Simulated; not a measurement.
# LiZnC5: a trial structure relaxed, part 3 of 3

The task: take a trial cell of LiZnC5 to zero force and stress.

DFT PBE, scalar-relativistic, plane waves, PAW. Earlier steps stand in the parts before.

### 4 Relaxation on the finer mesh

The end of the coarse run is made exact in the group found at a tolerance of 0.06 Å and reduced to its primitive cell.

File input.yaml:

```yaml
crystal:
  lattice:
    - [5.259042111, 0.0, 0.0]
    - [0.0, 5.259042111, 0.0]
    - [0.0, 0.0, 3.8279340992]
  atoms:
    - { symbol: Li, position: [0.5, 0.5, 0.0] }
    - { symbol: Zn, position: [0.0, 0.0, 0.0] }
    - { symbol: C, position: [0.1211215911, 0.5, 0.0] }
    - { symbol: C, position: [0.8788784089, 0.5, 0.0] }
    - { symbol: C, position: [0.5, 0.1211215911, 0.0] }
    - { symbol: C, position: [0.5, 0.8788784089, 0.0] }
    - { symbol: C, position: [0.0, 0.0, 0.5] }
basis:
  ecutwfc: 420
kpoints:
  mp_grid: { grid: [8, 8, 10] }
hamiltonian:
  xc: pbe
scf:
  occupations: { method: gaussian, width: 0.1 }
output:
  forces: true
  stress: true
  eigenvalues: true
relax:
  adjacent_minimum: "off"
  f_tol: 0.01
  max_steps: 80
  cell: { stress_tol: 0.05 }
```

Started as:

```sh
$ dft run input.yaml --threads 1 --pin off --max-ram 2048MiB --backend cpu --events-out ev --progress --plain --runs-dir out
```

The program printed:

```text
Warning: RAYON_NUM_THREADS=1 ignored (pool sized by the plan → 1); use --threads N
Engine: dft, aarch64-unknown-linux-gnu
Pseudopotentials: kind: paw
Pseudopotential: Li, paw, valence charge 3, recommended cutoff 420 eV (normal), Li.paw
Pseudopotential: Zn, paw, valence charge 12, recommended cutoff 420 eV (normal), Zn.paw
Pseudopotential: C, paw, valence charge 4, recommended cutoff 420 eV (normal), C.paw
Functional definition: PBE
  parameter kappa = 0.804
  parameter beta = 0.06672455060314922
  exchange = pbe_x(kappa = kappa, mu = beta*pi^2/3)
  correlation = pbe_c(beta = beta)
Crystal: 7 atoms, lattice volume = 105.871 Å³
Basis set: ecut = 420 eV, 2077 PW (Γ), exchange–correlation on 72×72×54 points (8 copies of the dense FFT grid, shifted against one another)
Bands: 25, of which v1, the nominal top of the filled ones, is band 18 counted from 1 (17 counted from 0)
Symmetry: 16 space group operations
Space group: P4/mmm (ITA 123), of the structure as read, at distance tolerance 4.7e-5 Å
k-points: 90 of 640
Non-local potential: Li, projectors of the file, l = 0: 3, l = 1: 2, l = 2: 1
Non-local potential: Zn, projectors of the file, l = 0: 2, l = 1: 2, l = 2: 3, l = 3: 1
Non-local potential: C, projectors of the file, l = 0: 2, l = 1: 2, l = 2: 1
PAW form: soft (Blöchl's): semilocal exchange-correlation on the pseudo side does not see the compensation charge
PAW one-centre angular grid: Li, 110 points (default); XC on 64 Gauss nodes
PAW one-centre angular grid: Zn, 590 points (default); XC on 64 Gauss nodes
PAW one-centre angular grid: C, 110 points (default); XC on 64 Gauss nodes
Initial density: superposition of atomic densities (neutral atoms: chi_scale 0, normalization atom), corrected by the library's trained network
Initial wavefunctions: pseudopotential atomic-orbital guess
Functional: x = pbe(κ = 0.804, μ = 0.2195149727645171), c = pbe(β = 0.06672455060314922)
SCF iter   1: F=—  HF=-4763.753674 eV  |F-HF|=—  |Δ(HF+E_count)|=         —  Δρ=2.90e-2  dr2=1.97e0  ethr=1.77e-3  ⟨swp⟩=5.1  Hψ=10608  notcnv=0  defer=18
preconditioner: auto → LDOS  [metal: Δε(μ)=0.016 eV  Ē_g=9.300 eV  σ=0.100 eV  W_gap=0.09  n_scr=18 (ndim 8)  ℏωp=20.7 eV  f_vac=0.104  D(μ)=5.04/eV (n_scr^D=46)  β→1.0]
SCF iter   2: F=—  HF=-4763.604680 eV  |F-HF|=—  |Δ(HF+E_count)|=   1.49e-1  Δρ=6.47e-3  dr2=8.05e-2  ethr=1.77e-3  ⟨swp⟩=2.0  Hψ=3434  notcnv=0  defer=106
SCF iter   3: F=—  HF=-4763.609346 eV  |F-HF|=—  |Δ(HF+E_count)|=   4.67e-3  Δρ=3.55e-3  dr2=8.16e-3  ethr=2.30e-4  ⟨swp⟩=2.0  Hψ=3777  notcnv=0  defer=107
SCF iter   4: F=—  HF=-4763.607505 eV  |F-HF|=—  |Δ(HF+E_count)|=   1.84e-3  Δρ=1.87e-3  dr2=2.64e-3  ethr=2.33e-5  ⟨swp⟩=2.0  Hψ=4263  notcnv=0  defer=107
SCF iter   5: F=—  HF=-4763.606792 eV  |F-HF|=—  |Δ(HF+E_count)|=   7.12e-4  Δρ=4.83e-4  dr2=3.58e-4  ethr=7.53e-6  ⟨swp⟩=2.0  Hψ=2649  notcnv=0  defer=107
SCF iter   6: F=—  HF=-4763.606799 eV  |F-HF|=—  |Δ(HF+E_count)|=   6.05e-6  Δρ=7.05e-5  dr2=4.41e-6  ethr=1.02e-6  ⟨swp⟩=2.0  Hψ=3288  notcnv=0  defer=107
SCF iter   7: F=—  HF=-4763.606889 eV  |F-HF|=—  |Δ(HF+E_count)|=   9.02e-5  Δρ=3.00e-5  dr2=1.05e-6  ethr=1.26e-8  ⟨swp⟩=2.0  Hψ=3724  notcnv=0  defer=107
SCF iter   8: F=-4763.606889 eV  HF=-4763.606889 eV  |F-HF|=1.79e-8  |Δ(HF+E_count)|=   5.58e-8  Δρ=4.42e-6  dr2=2.58e-8  ethr=2.86e-10  ⟨swp⟩=8.0  Hψ=10327  notcnv=0
SCF 1 converged in 8 iterations: F = -4763.606889 eV  dr2 = 2.58e-8
relax step   1: F+E_penalty+E_count = -4763.60688865 eV  Δ(F+E_penalty+E_count) = +0.000e0 eV  max|allowed force component| = 7.302e-3 eV/Å  Δτ_max = 0.0000 Å  P = +0.217 GPa  Ω = 105.871 Å³  (8 SCF iters, dr2 threshold 1.00e-7 eV, accepted)
Crystal: 7 atoms, lattice volume = 106.174 Å³
Initial density: handed on by an earlier stage of this run
Initial wavefunctions: those handed on with the density
iter 1 solved again at ethr=1.29e-6 eV; its pass at ethr=3.10e-3 eV (dr2=4.52e-4 eV) is discarded
SCF iter   1: F=—  HF=-4763.606826 eV  |F-HF|=—  |Δ(HF+E_count)|=         —  Δρ=4.48e-4  dr2=4.45e-4  ethr=1.29e-6  ⟨swp⟩=2.0  Hψ=10347  notcnv=0
preconditioner: auto → LDOS  [metal: Δε(μ)=0.021 eV  Ē_g=9.236 eV  σ=0.100 eV  W_gap=0.12  n_scr=18 (ndim 8)  ℏωp=20.7 eV  f_vac=0.087  D(μ)=3.28/eV (n_scr^D=26)  β→1.0]
SCF iter   2: F=—  HF=-4763.606757 eV  |F-HF|=—  |Δ(HF+E_count)|=   6.82e-5  Δρ=1.33e-4  dr2=8.83e-6  ethr=1.27e-6  ⟨swp⟩=2.1  Hψ=3740  notcnv=0
SCF iter   3: F=—  HF=-4763.606853 eV  |F-HF|=—  |Δ(HF+E_count)|=   9.54e-5  Δρ=1.06e-4  dr2=5.87e-6  ethr=7.24e-10  ⟨swp⟩=7.2  Hψ=11176  notcnv=0
SCF iter   4: F=—  HF=-4763.606851 eV  |F-HF|=—  |Δ(HF+E_count)|=   1.96e-6  Δρ=4.81e-5  dr2=1.42e-6  ethr=1.68e-8  ⟨swp⟩=2.0  Hψ=3338  notcnv=0
SCF iter   5: F=-4763.606850 eV  HF=-4763.606850 eV  |F-HF|=1.70e-7  |Δ(HF+E_count)|=   4.20e-7  Δρ=1.56e-5  dr2=1.40e-7  ethr=7.24e-10  ⟨swp⟩=3.3  Hψ=8161  notcnv=0
SCF 2 converged in 5 iterations: F = -4763.606850 eV  dr2 = 1.40e-7
relax step   2: F+E_penalty+E_count = -4763.60685022 eV  Δ(F+E_penalty+E_count) = +3.843e-5 eV  max|allowed force component| = 8.188e-3 eV/Å  Δτ_max = 0.0008 Å  P = +0.079 GPa  Ω = 106.174 Å³  energy of the carried Pulay correction = -4.744e-4 eV  (5 SCF iters, dr2 threshold 2.53e-7 eV, accepted)
Crystal: 7 atoms, lattice volume = 106.383 Å³
iter 1 solved again at ethr=5.88e-7 eV; its pass at ethr=3.10e-3 eV (dr2=2.06e-4 eV) is discarded
SCF iter   1: F=—  HF=-4763.606561 eV  |F-HF|=—  |Δ(HF+E_count)|=         —  Δρ=3.00e-4  dr2=2.03e-4  ethr=5.88e-7  ⟨swp⟩=2.5  Hψ=10341  notcnv=0
preconditioner: auto → LDOS  [metal: Δε(μ)=0.020 eV  Ē_g=9.232 eV  σ=0.100 eV  W_gap=0.11  n_scr=18 (ndim 8)  ℏωp=20.7 eV  f_vac=0.087  D(μ)=3.28/eV (n_scr^D=26)  β→1.0]
SCF iter   2: F=—  HF=-4763.606531 eV  |F-HF|=—  |Δ(HF+E_count)|=   2.99e-5  Δρ=8.11e-5  dr2=3.34e-6  ethr=5.80e-7  ⟨swp⟩=2.0  Hψ=3677  notcnv=0
SCF iter   3: F=—  HF=-4763.606623 eV  |F-HF|=—  |Δ(HF+E_count)|=   9.23e-5  Δρ=5.39e-5  dr2=1.46e-6  ethr=9.54e-9  ⟨swp⟩=2.0  Hψ=3844  notcnv=0
SCF iter   4: F=—  HF=-4763.606623 eV  |F-HF|=—  |Δ(HF+E_count)|=   4.52e-7  Δρ=2.73e-5  dr2=4.46e-7  ethr=4.18e-9  ⟨swp⟩=2.0  Hψ=3360  notcnv=0
SCF iter   5: F=—  HF=-4763.606623 eV  |F-HF|=—  |Δ(HF+E_count)|=   7.60e-8  Δρ=1.04e-5  dr2=6.04e-8  ethr=1.27e-9  ⟨swp⟩=2.0  Hψ=2700  notcnv=0
SCF iter   6: F=-4763.606623 eV  HF=-4763.606623 eV  |F-HF|=3.93e-10  |Δ(HF+E_count)|=   3.84e-9  Δρ=2.05e-6  dr2=1.74e-9  ethr=1.13e-10  ⟨swp⟩=5.0  Hψ=7805  notcnv=0
SCF 3 converged in 6 iterations: F = -4763.606623 eV  dr2 = 1.74e-9
relax step   3: F+E_penalty+E_count = -4763.60662295 eV  Δ(F+E_penalty+E_count) = +2.273e-4 eV  max|allowed force component| = 6.177e-4 eV/Å  Δτ_max = 0.0006 Å  P = -0.006 GPa  Ω = 106.383 Å³  energy of the carried Pulay correction = -7.995e-4 eV  (6 SCF iters, dr2 threshold 3.95e-8 eV, accepted)
Initial wavefunctions: pseudopotential atomic-orbital guess (no wavefunctions were taken with the density)
iter 1 solved again at ethr=1.12e-7 eV; its pass at ethr=3.10e-3 eV (dr2=3.92e-5 eV) is discarded
SCF iter   1: F=—  HF=-4763.607110 eV  |F-HF|=—  |Δ(HF+E_count)|=         —  Δρ=7.09e-5  dr2=2.74e-7  ethr=1.12e-7  ⟨swp⟩=3.1  Hψ=16186  notcnv=0
preconditioner: auto → LDOS  [metal: Δε(μ)=0.018 eV  Ē_g=9.232 eV  σ=0.100 eV  W_gap=0.10  n_scr=18 (ndim 8)  ℏωp=20.7 eV  f_vac=0.087  D(μ)=3.28/eV (n_scr^D=26)  β→1.0]
SCF iter   2: F=—  HF=-4763.607425 eV  |F-HF|=—  |Δ(HF+E_count)|=   3.15e-4  Δρ=9.43e-6  dr2=6.34e-8  ethr=7.84e-10  ⟨swp⟩=2.7  Hψ=4018  notcnv=0
SCF iter   3: F=—  HF=-4763.607425 eV  |F-HF|=—  |Δ(HF+E_count)|=   7.56e-8  Δρ=3.06e-6  dr2=6.29e-9  ethr=1.81e-10  ⟨swp⟩=2.0  Hψ=3741  notcnv=0
SCF iter   4: F=—  HF=-4763.607425 eV  |F-HF|=—  |Δ(HF+E_count)|=   8.15e-8  Δρ=2.47e-6  dr2=4.15e-9  ethr=1.80e-11  ⟨swp⟩=2.0  Hψ=3429  notcnv=0
SCF iter   5: F=—  HF=-4763.607425 eV  |F-HF|=—  |Δ(HF+E_count)|=  6.50e-10  Δρ=7.52e-7  dr2=3.93e-10  ethr=1.19e-11  ⟨swp⟩=2.0  Hψ=3108  notcnv=0
SCF iter   6: F=-4763.607425 eV  HF=-4763.607425 eV  |F-HF|=4.55e-12  |Δ(HF+E_count)|=  9.09e-12  Δρ=1.61e-7  dr2=1.40e-11  ethr=1.00e-12  ⟨swp⟩=3.4  Hψ=9200  notcnv=0
SCF 4 converged in 6 iterations: F = -4763.607425 eV  dr2 = 1.40e-11
relax step   4: F+E_penalty+E_count = -4763.60742485 eV  Δ(F+E_penalty+E_count) = -8.019e-4 eV  max|allowed force component| = 9.993e-4 eV/Å  Δτ_max = 0.0000 Å  P = +0.003 GPa  Ω = 106.383 Å³  stress off target by 1.38e-2 GPa  SCF on the basis re-selected at this cell (its energy is not comparable with the rows above)  (6 SCF iters)
basis re-selected at this cell: Δ(F+E_penalty+E_count) = -8.019e-4 eV, ΔP = +0.009 GPa vs the last step (what re-selecting the basis moved, of the pressure what is left beyond the Pulay correction that the steps carried, after the strain that the cell walked since its last selection, with what the two solves' SCF thresholds leave and, on support functions, any second-order correction that the steps lacked; it is no measure of the basis error at this ecutwfc). This SCF's stress stands 1.38e-2 GPa from its target on what of the cell is left free (relax.cell.stress_tol is 5.00e-2 GPa) and its largest allowed force component is 9.99e-4 eV/Å (relax.f_tol is 1.00e-2 eV/Å): within both
SCF converged after 6 iterations
Free energy (F): -4763.607425 eV
Harris-Foulkes:  -4763.607425 eV  (|F-HF|=4.55e-12)
Internal energy: -4763.591037 eV  (E = F + TS)
E sigma→0 (E₀):  -4763.599231 eV
Entropy (-TS):   -0.016388 eV (-2.341 meV/atom)
Fermi energy:    1.626694 eV
--- Per-component energies (eV) ---
  E_band       = -203.041703
  E_kinetic    = 562.355878
  E_local      = -3165.440473  (includes V_loc(G=0)·N_el)
  E_nonlocal   = 719.478066
  E_hartree    = 1228.525082
  E_xc         = -376.490280
  E_vxc        = -347.141982  (∫ρ·V_xc dr)
  E_paw        = -2336.184431  (= ΣΔE_a)
  E_vpaw       = -429.343128  (= ΣTr[D̂ρ^β])
  E_aug_tail   = -0.000335  (compensation charges beyond the density's cutoff)
  E_ewald      = -1395.834544
  E_smearing   = -0.016388  (= −TS)
  E_closure    = -0.000000  (closes the sum)
  Σ components = -4763.607425   (vs F -4763.607425, Δ=0.00e0)
--- Forces (eV/Å), atoms counted from 1 ---
  atom   1  Li     0.00000000     0.00000000     0.00000000
  atom   2  Zn     0.00000000     0.00000000     0.00000000
  atom   3  C     -0.00099931     0.00000000     0.00000000
  atom   4  C      0.00099931    -0.00000000    -0.00000000
  atom   5  C      0.00000000    -0.00099931     0.00000000
  atom   6  C     -0.00000000     0.00099931    -0.00000000
  atom   7  C     -0.00000000    -0.00000000     0.00000000
  max |Σ_I F_I| component: 8.33e-17 eV/Å
--- Stress (GPa, compression-positive) ---
        0.011111      -0.000000       0.000000
       -0.000000       0.011111      -0.000000
        0.000000      -0.000000      -0.013771
  P = ⅓ Tr σ = 0.0028 GPa (0.028 kbar)
--- Band table (eV; the first three rows and the last of 90) ---
  k-point 0: bands = ["-41.1313", "-11.5608", "-10.9870", "-9.0171", "-4.6545", "-4.6545", "-4.6031", "-4.4947", "-3.7429", "-3.0519", "-3.0519", "-0.9174", "-0.8909", "-0.5751", "-0.5751", "0.9660", "1.1228", "2.1873", "2.1873", "2.3949", "4.9561", "5.7509", "7.8200", "7.8200", "9.4328"]
  k-point 1: bands = ["-41.1312", "-11.5402", "-10.9793", "-8.9533", "-4.6805", "-4.6805", "-4.6024", "-4.4944", "-3.8997", "-3.0172", "-3.0172", "-1.1495", "-0.7649", "-0.5263", "-0.5263", "0.8367", "1.0297", "2.1608", "2.1608", "2.4184", "4.9830", "6.1651", "7.6872", "7.6872", "9.4688"]
  k-point 2: bands = ["-41.1312", "-11.4861", "-10.9591", "-8.7648", "-4.7447", "-4.7447", "-4.6008", "-4.4936", "-4.3530", "-2.9287", "-2.9287", "-1.4232", "-0.6815", "-0.3924", "-0.3924", "0.5337", "0.8064", "2.0812", "2.0812", "2.4672", "5.0555", "7.1984", "7.3717", "7.3717", "9.4382"]
  k-point 89: bands = ["-41.1309", "-11.0898", "-11.0898", "-7.8990", "-5.9088", "-4.9210", "-4.9210", "-4.7245", "-4.6942", "-3.5826", "-3.0804", "-0.4239", "-0.4239", "-0.2741", "0.0602", "0.0602", "1.1594", "1.8300", "2.4927", "2.4927", "4.2272", "6.7392", "6.7392", "8.1093", "9.9509"]
--- Relaxed structure (3 steps of the walk, 3 accepted, 1 SCFs on fresh bases) ---
  F+E_penalty+E_count = -4763.60742485 eV   max|allowed force component| = 9.993e-4 eV/Å   (the final SCF, on the basis selected at the relaxed cell)
  cell:  # Å, volume = 106.3832 Å³
    - [5.271862199444749, 6.423067297210618e-34, 4.710249351287786e-33]
    - [5.352556081008847e-34, 5.271862199444749, -4.282044864807078e-34]
    - [3.4284806485606774e-33, -3.116800589600616e-34, 3.827763331248553]
  atoms:
    - { symbol: Li, position: [0.49999999999999994, 0.49999999999999994, 1.7657702231647476e-34] }
    - { symbol: Zn, position: [2.9451375625387094e-21, -3.923711439142579e-35, -2.1883869321338524e-34] }
    - { symbol: C, position: [0.12085733017103648, 0.49999999999999994, 1.8352170946492962e-34] }
    - { symbol: C, position: [0.8791426698289635, 0.49999999999999994, 3.5961551439130165e-34] }
    - { symbol: C, position: [0.49999999999999994, 0.12085733017103648, -5.36576171394699e-34] }
    - { symbol: C, position: [0.49999999999999994, 0.8791426698289635, 2.7471314415894364e-34] }
    - { symbol: C, position: [2.9451375625386093e-21, -2.0403299483541415e-34, 0.5] }
```

Wall time 74 s (1 thread of Arm Neoverse V1, shared host); peak memory 0.46 GiB.

Relaxation path:

```csv
step,energy from step 1 (eV/cell),largest force component (eV/Å),pressure (GPa),volume (Å³)
1,0.0000,0.0073,0.22,105.87
2,0.0000,0.0082,0.08,106.17
3,0.0003,0.0006,-0.01,106.38
4,-0.0005,0.0010,0.00,106.38
```

Step 1 is the start. Step 4 repeats the geometry before it on a plane-wave basis chosen anew for that cell, so its energy need not be comparable with the rows above.

|  | before | after | change |
| --- | --- | --- | --- |
| a (Å) | 5.259 | 5.272 | +0.2 % |
| b (Å) | 5.259 | 5.272 | +0.2 % |
| c (Å) | 3.828 | 3.828 | 0.0 % |
| volume (Å³/atom) | 15.12 | 15.20 | +0.5 % |
| shortest distance (Å) | 1.274 | 1.274 | 0.0 % |
| space group (0.01 Å) | P4/mmm | P4/mmm | same |

Forces and stress were held to the start's 16 operations: a distortion of lower symmetry was not tested.

### 5 Changed: chi_scale 0.3

File input.yaml:

```yaml
crystal:
  lattice:
    - [5.2718621994, 0.0, 0.0]
    - [0.0, 5.2718621994, 0.0]
    - [0.0, 0.0, 3.8277633312]
  atoms:
    - { symbol: Li, position: [0.5, 0.5, 0.0] }
    - { symbol: Zn, position: [0.0, 0.0, 0.0] }
    - { symbol: C, position: [0.1208573302, 0.5, 0.0] }
    - { symbol: C, position: [0.8791426698, 0.5, 0.0] }
    - { symbol: C, position: [0.5, 0.1208573302, 0.0] }
    - { symbol: C, position: [0.5, 0.8791426698, 0.0] }
    - { symbol: C, position: [0.0, 0.0, 0.5] }
basis:
  ecutwfc: 420
kpoints:
  mp_grid: { grid: [8, 8, 10] }
hamiltonian:
  xc: pbe
scf:
  occupations: { method: gaussian, width: 0.1 }
  initial_density: { chi_scale: 0.3 }
output:
  forces: true
  eigenvalues: true
  stress: true
```

Started as:

```sh
$ dft run input.yaml --threads 1 --pin off --max-ram 2048MiB --backend cpu --events-out ev --progress --plain --runs-dir out
```

The program printed, shortened:

```text
Warning: RAYON_NUM_THREADS=1 ignored (pool sized by the plan → 1); use --threads N
[...]
[... 5 set-up lines as earlier in the session ...]
[...]
Crystal: 7 atoms, lattice volume = 106.383 Å³
[...]
  atom   4  C      0.00103276     0.00000000     0.00000000
  atom   5  C      0.00000000    -0.00103276     0.00000000
  atom   6  C      0.00000000     0.00103276     0.00000000
  atom   7  C      0.00000000     0.00000000     0.00000000
[...]
--- Stress (GPa, compression-positive) ---
        0.011075       0.000000       0.000000
        0.000000       0.011075       0.000000
        0.000000       0.000000      -0.013370
  P = ⅓ Tr σ = 0.0029 GPa (0.029 kbar)
--- Band table (eV; the first three rows and the last of 90) ---
[... band rows left out ...]
[...]
```

Wall time 25 s (1 thread of Arm Neoverse V1, shared host); peak memory 0.45 GiB.

```
    run     ending  energy change  pressure (GPa)  gap (eV)  force (eV/Å)  cycles  time
 step 4  converged              0             0.0      0.00          0.00       -  74 s
variant  converged   0.0 meV/atom             0.0      0.00          0.00      13  25 s
```

Same state: the changed start leaves the energy within 0.5 meV/atom.

### 6 Summary of results

The summary covers parts 1 to 3. Changes of volume or cell count from the first structure of part 1.

| quantity | value |
| --- | --- |
| symmetry at the end (tolerance 0.05 Å) | space group P4/mmm (No. 123) |
| conventional cell | a = 5.272 Å, b = 5.272 Å, c = 3.828 Å, α = 90.00°, β = 90.00°, γ = 90.00° |
| volume | 15.20 Å³/atom |
| energy over the elements | +2.12 eV/atom |
| gap on the mesh | none (metal) |

What this shows: The space group P4/mmm (No. 123) is kept, and the volume per atom grows by 67.5 % from the first guess. The formation energy is positive, so the separate elements lie lower. No finished test with a distortion of lower symmetry is shown, so the end may be a saddle point. Where forces pass 15 eV/Å atoms stand far too close, the PAW spheres overlap strongly and those numbers are rough.
